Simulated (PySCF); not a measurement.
# C₂H₆AsGa: core binding energies at several levels of theory, part 2 of 2

PySCF 2.14.0. Atoms count from 0. Earlier steps stand in the parts before.

**8. X-ray photoelectron lines: SCAN, X2C**

The job: settings as JSON, then the geometry in Å.

```
{"job": {"kind": "xps", "basis": "pcX-1"}, "charge": 0, "multiplicity": 1}
C      2.118838    -1.452556    -0.417403
C      1.594366    -0.353406    -0.327986
Ga     0.658871     1.345300    -0.166934
As    -1.564613     0.013947     0.319722
H      2.598376    -2.412143    -0.497386
H      0.254743     2.067670    -1.498860
H      0.805339     2.110187     1.194714
H     -1.973433    -1.000121    -0.720835
H     -1.502981    -0.926445     1.499362
H     -2.939267     0.586481     0.594459
```

With the program's defaults for keys left out, this is: delta-SCF UKS SCAN, pcX-1 on the ionised atom, pcseg-1 elsewhere, spin-free X2C.

Output:

```text
ground state, core basis on atom 0 (C), 122 functions
  cycle   1  E = -4274.76126113  |g| = 4.37e-01
  cycle   2  E = -4274.70791412  |g| = 5.90e-01
  cycle   3  E = -4274.80684269  |g| = 1.90e-01
  cycle   4  E = -4274.81542131  |g| = 6.39e-02
  cycle   5  E = -4274.81656469  |g| = 1.23e-02
  cycle   6  E = -4274.81663483  |g| = 2.05e-03
  cycle   7  E = -4274.81663886  |g| = 6.09e-04
  cycle   8  E = -4274.81664100  |g| = 1.56e-04
  E(ground) = -4274.97802228 Eh
hole in C 1s of atom 0
  cycle   1  E = -4263.59080585  |g| = 1.50e+00
  cycle   2  E = -4261.09251563  |g| = 2.36e+00
  cycle   3  E = -4263.94494197  |g| = 5.40e-01
  cycle   4  E = -4263.98305299  |g| = 6.13e-01
  cycle   5  E = -4264.14130727  |g| = 2.39e-01
  cycle   6  E = -4264.16906324  |g| = 3.70e-02
  cycle   7  E = -4264.17020613  |g| = 1.27e-02
  cycle   8  E = -4264.17052660  |g| = 7.87e-03
  cycle   9  E = -4264.17069606  |g| = 5.19e-03
  cycle  10  E = -4264.17076558  |g| = 1.80e-03
  cycle  11  E = -4264.17077245  |g| = 6.35e-04
  cycle  12  E = -4264.17077170  |g| = 2.12e-04
  E(ion) = -4264.33105815 Eh   <S^2> = 0.8388   hole on atom = 1.000   binding energy = 289.719 eV
ground state, core basis on atom 1 (C), 122 functions
  cycle   1  E = -4274.81512010  |g| = 6.71e-02
  cycle   2  E = -4274.80646637  |g| = 1.91e-01
  cycle   3  E = -4274.81619414  |g| = 7.60e-03
  cycle   4  E = -4274.81620418  |g| = 3.53e-03
  cycle   5  E = -4274.81620840  |g| = 5.85e-04
  cycle   6  E = -4274.81620870  |g| = 1.86e-04
  E(ground) = -4274.97717270 Eh
hole in C 1s of atom 1
  cycle   1  E = -4263.59502593  |g| = 1.50e+00
  cycle   2  E = -4262.40399274  |g| = 2.01e+00
  cycle   3  E = -4263.87612330  |g| = 7.93e-01
  cycle   4  E = -4264.08327388  |g| = 3.93e-01
  cycle   5  E = -4264.16520989  |g| = 1.00e-01
  cycle   6  E = -4264.17351422  |g| = 2.25e-02
  cycle   7  E = -4264.17427887  |g| = 1.24e-02
  cycle   8  E = -4264.17472052  |g| = 8.74e-03
  cycle   9  E = -4264.17501772  |g| = 4.80e-03
  cycle  10  E = -4264.17507381  |g| = 2.48e-03
  cycle  11  E = -4264.17508412  |g| = 9.47e-04
  cycle  12  E = -4264.17508430  |g| = 2.87e-04
  E(ion) = -4264.33513264 Eh   <S^2> = 0.8710   hole on atom = 1.000   binding energy = 289.585 eV
```

Wall time 11 s (1 thread of Arm Neoverse V2, shared host); peak memory 0.37 GiB.

The holes in one table. −ε is the ground-state orbital energy:

```tsv
hole	stands for	environment	ΔSCF (eV)	−ε (eV)	⟨S²⟩
C1s on C0	C0	terminal alkyne carbon	289.72	273.1	0.839
C1s on C1	C1	alkyne carbon	289.58 (doubtful)	273.0	0.871
```

Doubtful: the ion did not converge, its hole moved, or its ⟨S²⟩ is well above 0.75. Rows just under that mark are hardly safer.

**9. X-ray photoelectron lines: SCAN, X2C**

Settings changed since step 8:

```diff
@@ -1,2 +1,2 @@
-{"job": {"kind": "xps", "basis": "pcX-1"}, "charge": 0, "multiplicity": 1}
+{"job": {"kind": "xps", "basis": "def2-TZVP"}, "charge": 0, "multiplicity": 1}
 C      2.118838    -1.452556    -0.417403
```

Method: delta-SCF UKS SCAN, def2-TZVP on the ionised atom, pcseg-1 elsewhere, spin-free X2C.

Output:

```text
ground state, core basis on atom 0 (C), 129 functions
  cycle   1  E = -4274.77556782  |g| = 4.50e-01
  cycle   2  E = -4274.70419800  |g| = 6.42e-01
  cycle   3  E = -4274.82645386  |g| = 1.84e-01
  cycle   4  E = -4274.83420197  |g| = 7.20e-02
  cycle   5  E = -4274.83565523  |g| = 1.34e-02
  cycle   6  E = -4274.83572325  |g| = 2.23e-03
  cycle   7  E = -4274.83572311  |g| = 7.14e-04
  cycle   8  E = -4274.83572488  |g| = 1.55e-04
  E(ground) = -4274.99769814 Eh
hole in C 1s of atom 0
  cycle   1  E = -4263.60798162  |g| = 1.46e+00
  cycle   2  E = -4261.03457313  |g| = 2.23e+00
  cycle   3  E = -4263.91199307  |g| = 5.76e-01
  cycle   4  E = -4264.01107156  |g| = 5.76e-01
  cycle   5  E = -4264.13786833  |g| = 2.68e-01
  cycle   6  E = -4264.17345994  |g| = 4.09e-02
  cycle   7  E = -4264.17481146  |g| = 1.32e-02
  cycle   8  E = -4264.17513762  |g| = 8.27e-03
  cycle   9  E = -4264.17531506  |g| = 5.72e-03
  cycle  10  E = -4264.17542785  |g| = 2.25e-03
  cycle  11  E = -4264.17543940  |g| = 9.35e-04
  cycle  12  E = -4264.17543971  |g| = 3.79e-04
  E(ion) = -4264.33601698 Eh   <S^2> = 0.8367   hole on atom = 1.000   binding energy = 290.119 eV
ground state, core basis on atom 1 (C), 129 functions
  cycle   1  E = -4274.83713980  |g| = 3.95e-02
  cycle   2  E = -4274.83426813  |g| = 1.10e-01
  cycle   3  E = -4274.83752367  |g| = 7.41e-03
  cycle   4  E = -4274.83753809  |g| = 1.42e-03
  cycle   5  E = -4274.83753773  |g| = 3.51e-04
  E(ground) = -4274.99896573 Eh
hole in C 1s of atom 1
  cycle   1  E = -4263.61521448  |g| = 1.47e+00
  cycle   2  E = -4262.44862219  |g| = 1.85e+00
  cycle   3  E = -4263.81424527  |g| = 8.59e-01
  cycle   4  E = -4264.10445304  |g| = 3.45e-01
  cycle   5  E = -4264.16932619  |g| = 1.10e-01
  cycle   6  E = -4264.17899385  |g| = 2.18e-02
  cycle   7  E = -4264.17964991  |g| = 1.20e-02
  cycle   8  E = -4264.18008006  |g| = 8.77e-03
  cycle   9  E = -4264.18040363  |g| = 5.13e-03
  cycle  10  E = -4264.18051131  |g| = 2.69e-03
  cycle  11  E = -4264.18051878  |g| = 1.22e-03
  cycle  12  E = -4264.18051957  |g| = 6.35e-04
  cycle  13  E = -4264.18051850  |g| = 1.90e-04
  E(ion) = -4264.34078375 Eh   <S^2> = 0.8663   hole on atom = 1.000   binding energy = 290.024 eV
```

Run time: 12 s. Hardware: 1 thread of Arm Neoverse V2, shared host; peak memory 0.38 GiB.

The holes in one table. −ε is the ground-state orbital energy:

```tsv
hole	stands for	environment	ΔSCF (eV)	−ε (eV)	⟨S²⟩
C1s on C0	C0	terminal alkyne carbon	290.12	273.1	0.837
C1s on C1	C1	alkyne carbon	290.02 (doubtful)	273.0	0.866
```

Doubtful: the ion did not converge, its hole moved, or its ⟨S²⟩ is well above 0.75. Rows just under that mark are hardly safer.

**10. Core-electron binding energies: SCAN, non-relativistic**

Settings changed since step 9:

```diff
@@ -1,2 +1,2 @@
-{"job": {"kind": "xps", "basis": "def2-TZVP"}, "charge": 0, "multiplicity": 1}
+{"job": {"kind": "xps", "x2c": false}, "charge": 0, "multiplicity": 1}
 C      2.118838    -1.452556    -0.417403
```

With the program's defaults for keys left out, this is: delta-SCF UKS SCAN, pcX-2 on the ionised atom, pcseg-1 elsewhere, non-relativistic.

Output:

```text
ground state, core basis on atom 0 (C), 143 functions
  cycle   1  E = -4240.07860042  |g| = 4.86e-01
  cycle   2  E = -4240.00854396  |g| = 6.57e-01
  cycle   3  E = -4240.13526323  |g| = 1.74e-01
  cycle   4  E = -4240.14119999  |g| = 9.34e-02
  cycle   5  E = -4240.14356664  |g| = 1.60e-02
  cycle   6  E = -4240.14366269  |g| = 2.41e-03
  cycle   7  E = -4240.14366441  |g| = 7.73e-04
  cycle   8  E = -4240.14366048  |g| = 1.38e-04
  E(ground) = -4240.30471458 Eh
hole in C 1s of atom 0
  cycle   1  E = -4228.91801530  |g| = 1.50e+00
  cycle   2  E = -4226.25507023  |g| = 2.41e+00
  cycle   3  E = -4229.26831122  |g| = 5.53e-01
  cycle   4  E = -4229.30133794  |g| = 6.40e-01
  cycle   5  E = -4229.47487962  |g| = 2.35e-01
  cycle   6  E = -4229.50169277  |g| = 3.78e-02
  cycle   7  E = -4229.50284984  |g| = 1.45e-02
  cycle   8  E = -4229.50321264  |g| = 8.50e-03
  cycle   9  E = -4229.50339334  |g| = 5.75e-03
  cycle  10  E = -4229.50347796  |g| = 2.25e-03
  cycle  11  E = -4229.50348994  |g| = 8.56e-04
  cycle  12  E = -4229.50349233  |g| = 2.70e-04
  E(ion) = -4229.66330391 Eh   <S^2> = 0.8450   hole on atom = 1.000   binding energy = 289.568 eV
ground state, core basis on atom 1 (C), 143 functions
  cycle   1  E = -4240.14455482  |g| = 5.23e-02
  cycle   2  E = -4240.14209901  |g| = 1.02e-01
  cycle   3  E = -4240.14469539  |g| = 2.62e-02
  cycle   4  E = -4240.14488055  |g| = 4.49e-03
  cycle   5  E = -4240.14489044  |g| = 6.26e-04
  cycle   6  E = -4240.14489021  |g| = 1.79e-04
  E(ground) = -4240.30542585 Eh
hole in C 1s of atom 1
  cycle   1  E = -4228.92637118  |g| = 1.50e+00
  cycle   2  E = -4227.69672576  |g| = 2.04e+00
  cycle   3  E = -4229.25342135  |g| = 7.36e-01
  cycle   4  E = -4229.40652331  |g| = 4.24e-01
  cycle   5  E = -4229.49935881  |g| = 1.06e-01
  cycle   6  E = -4229.50821771  |g| = 2.44e-02
  cycle   7  E = -4229.50906578  |g| = 1.35e-02
  cycle   8  E = -4229.50951303  |g| = 9.33e-03
  cycle   9  E = -4229.50982448  |g| = 5.31e-03
  cycle  10  E = -4229.50990176  |g| = 2.93e-03
  cycle  11  E = -4229.50990943  |g| = 1.23e-03
  cycle  12  E = -4229.50991510  |g| = 3.68e-04
  E(ion) = -4229.66937355 Eh   <S^2> = 0.8752   hole on atom = 1.000   binding energy = 289.422 eV
```

Wall time 13 s (1 thread of Arm Neoverse V2, shared host); peak memory 0.42 GiB.

The holes in one table. −ε is the ground-state orbital energy:

```tsv
hole	stands for	environment	ΔSCF (eV)	−ε (eV)	⟨S²⟩
C1s on C0	C0	terminal alkyne carbon	289.57	273.1	0.845
C1s on C1	C1	alkyne carbon	289.42 (doubtful)	272.9	0.875
```

Doubtful: the ion did not converge, its hole moved, or its ⟨S²⟩ is well above 0.75. Rows just under that mark are hardly safer.

**11. Outcome**

What follows sums up all 2 parts.

| quantity | value |
| --- | --- |
| point group | Cs |
| rotational constants (main isotopes) | 3.59, 1.49, 1.08 GHz |
| C1s binding energies, SCAN/pcX-2 (standing for 1 of 2 atoms) | C0 289.67 eV |
| C1s binding energies, B3LYP/pcX-2 | C0 289.85, C1 289.69 eV |
| C1s binding energies, PBE0/pcX-2 | C0 289.29, C1 289.16 eV |
| C1s binding energies, PBE/pcX-2 | C0 288.88, C1 288.78 eV |
| C1s binding energies, SCAN/pcX-1 (standing for 1 of 2 atoms) | C0 289.72 eV |
| C1s binding energies, SCAN/def2-TZVP (standing for 1 of 2 atoms) | C0 290.12 eV |
| C1s binding energies, SCAN/pcX-2, non-relativistic (standing for 1 of 2 atoms) | C0 289.57 eV |

Single values in the summary come from the first sound run of each kind (SCAN/pcX-2), which need not be the best level. The start of the PBE0/def2-SVP relaxation was shaken at random by about 0.01 Å, so part of the energy gained, and of the first lengths quoted, undoes that. Over 14 steps the energy fell by 0.222 eV; of the close pairs, Ga2–As3 changed most, 2.743 to 2.637 Å. No frequency check was run at this level, so the end point may be a saddle. At B3LYP/pcX-2: C0 (terminal alkyne carbon) binds its C1s electron 0.17 eV more tightly than C1 (alkyne carbon). At PBE0/pcX-2: C0 (terminal alkyne carbon) binds its C1s electron 0.13 eV more tightly than C1 (alkyne carbon). At PBE/pcX-2: The C1s levels kept as sound span 0.10 eV, from C1 (alkyne carbon) up to C0 (terminal alkyne carbon).
